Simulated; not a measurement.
# CrRe3: a trial structure relaxed

Aim: relax CrRe3 from this start, A15 type (Pm-3n, No. 223), and see where it ends.

Program: an electronic-structure code. Level of theory: DFT PBE, scalar-relativistic, plane waves, PAW. These are calculated values, not measurements.

## 1. The system as given

Symmetry: Pm-3n, No. 223, cubic system. The conventional cell has a = 4.898 Å, b = 4.898 Å, c = 4.898 Å, α = 90.00°, β = 90.00°, γ = 90.00°. Around Cr (site symmetry m-3) lie 12 Re at 2.74 Å. Re (site symmetry -4m2) is surrounded by 2 Re at 2.45 Å and 4 Cr at 2.74 Å.

Coordinates:

```cif
data_structure
_symmetry_space_group_name_H-M 'Pm-3n'
_symmetry_Int_Tables_number 223
_cell_length_a 4.8985
_cell_length_b 4.8985
_cell_length_c 4.8985
_cell_angle_alpha 90.000
_cell_angle_beta 90.000
_cell_angle_gamma 90.000
_cell_volume 117.54
loop_
_atom_site_label
_atom_site_type_symbol
_atom_site_symmetry_multiplicity
_atom_site_Wyckoff_symbol
_atom_site_fract_x
_atom_site_fract_y
_atom_site_fract_z
_atom_site_occupancy
Cr1 Cr 2 a 0.00000 0.00000 0.00000 1
Re1 Re 6 c 0.00000 0.50000 0.25000 1
```

## 2. A first look at the start

input.yaml reads:

```yaml
crystal:
  lattice:
    - [4.8984885112, 0.0, 0.0]
    - [0.0, 4.8984885112, 0.0]
    - [0.0, 0.0, 4.8984885112]
  atoms:
    - { symbol: Cr, position: [0.0, 0.0, 0.0], spin: 3.0 }
    - { symbol: Cr, position: [0.5, 0.5, 0.5], spin: 3.0 }
    - { symbol: Re, position: [0.0, 0.5, 0.25] }
    - { symbol: Re, position: [0.0, 0.5, 0.75] }
    - { symbol: Re, position: [0.25, 0.0, 0.5] }
    - { symbol: Re, position: [0.75, 0.0, 0.5] }
    - { symbol: Re, position: [0.5, 0.75, 0.0] }
    - { symbol: Re, position: [0.5, 0.25, 0.0] }
basis:
  ecutwfc: 420
kpoints:
  mp_grid: { grid: [4, 4, 4] }
hamiltonian:
  xc: pbe
scf:
  occupations: { method: gaussian, width: 0.1 }
  lower_state_search: "off"
output:
  forces: true
  stress: true
  eigenvalues: true
  populations: true
magnetization:
  spin_polarized: true
```

Command:

```sh
dft run input.yaml --threads 1 --pin off --max-ram 2560MiB --backend cpu --events-out ev --progress --plain --runs-dir out
```

What it wrote, shortened:

```text
[...]
SCF converged after 21 iterations
Magnetization: -0.0000 μB (59.0000 up, 59.0000 down)
Absolute magnetization: 0.0000 μB (∫|ρ↑−ρ↓|, with the PAW one-centre terms)
Spin contamination: 0.0000 ħ² per cell (⟨S²⟩ above its minimum at these occupations)
[...]
Free energy (F): -71962.729673 eV
[...]
E sigma→0 (E₀):  -71962.705389 eV
Entropy (-TS):   -0.048568 eV (-6.071 meV/atom)
Fermi energy:    22.174896 eV
[...]
--- Forces (eV/Å), atoms counted from 1 ---
  atom   1  Cr     0.00000000    -0.00000000     0.00000000
  atom   2  Cr     0.00000000    -0.00000000     0.00000000
  atom   3  Re    -0.00000000    -0.00000000    -0.00000000
[...]
  atom   7  Re     0.00000000    -0.00000000     0.00000000
  atom   8  Re    -0.00000000    -0.00000000     0.00000000
[...]
--- Stress (GPa, compression-positive) ---
       -6.380704       0.000000       0.000000
        0.000000      -6.380704       0.000000
        0.000000       0.000000      -6.380704
  P = ⅓ Tr σ = -6.3807 GPa (-63.807 kbar)
--- Band table (eV; the first three rows and the last of 20) ---
[...]
--- Löwdin populations: 8 sites ---
  site symbol       q [e]    m [muB]
     0     Cr     13.9972    -0.0000
     1     Cr     13.9972    -0.0000
     2     Re     14.8004    -0.0000
     3     Re     14.8004    -0.0000
     4     Re     14.8004    -0.0000
     5     Re     14.8004    -0.0000
     6     Re     14.8004    -0.0000
     7     Re     14.8004    -0.0000
  spilling = 0.010197 (of n_electrons = 118.000000)
```

It took 13 s on 1 thread of Intel Xeon 6975P-C (Granite Rapids), shared host; peak memory 0.51 GiB.

Site by site:

```tsv
atom	Löwdin electrons
Cr1	14.00
Cr2	14.00
Re3	14.80
Re4	14.80
Re5	14.80
Re6	14.80
Re7	14.80
Re8	14.80
```

The Löwdin counts miss 1.20 of the 118 electrons, which the atomic orbitals do not span, so they are no charges.

Read-out: pressure -6.4 GPa, largest force 0.00 eV/Å, gap on this mesh none (metal). Stress or forces are large, so a loose relaxation on a coarse mesh comes first.

(Continued in part 2 of 3.)
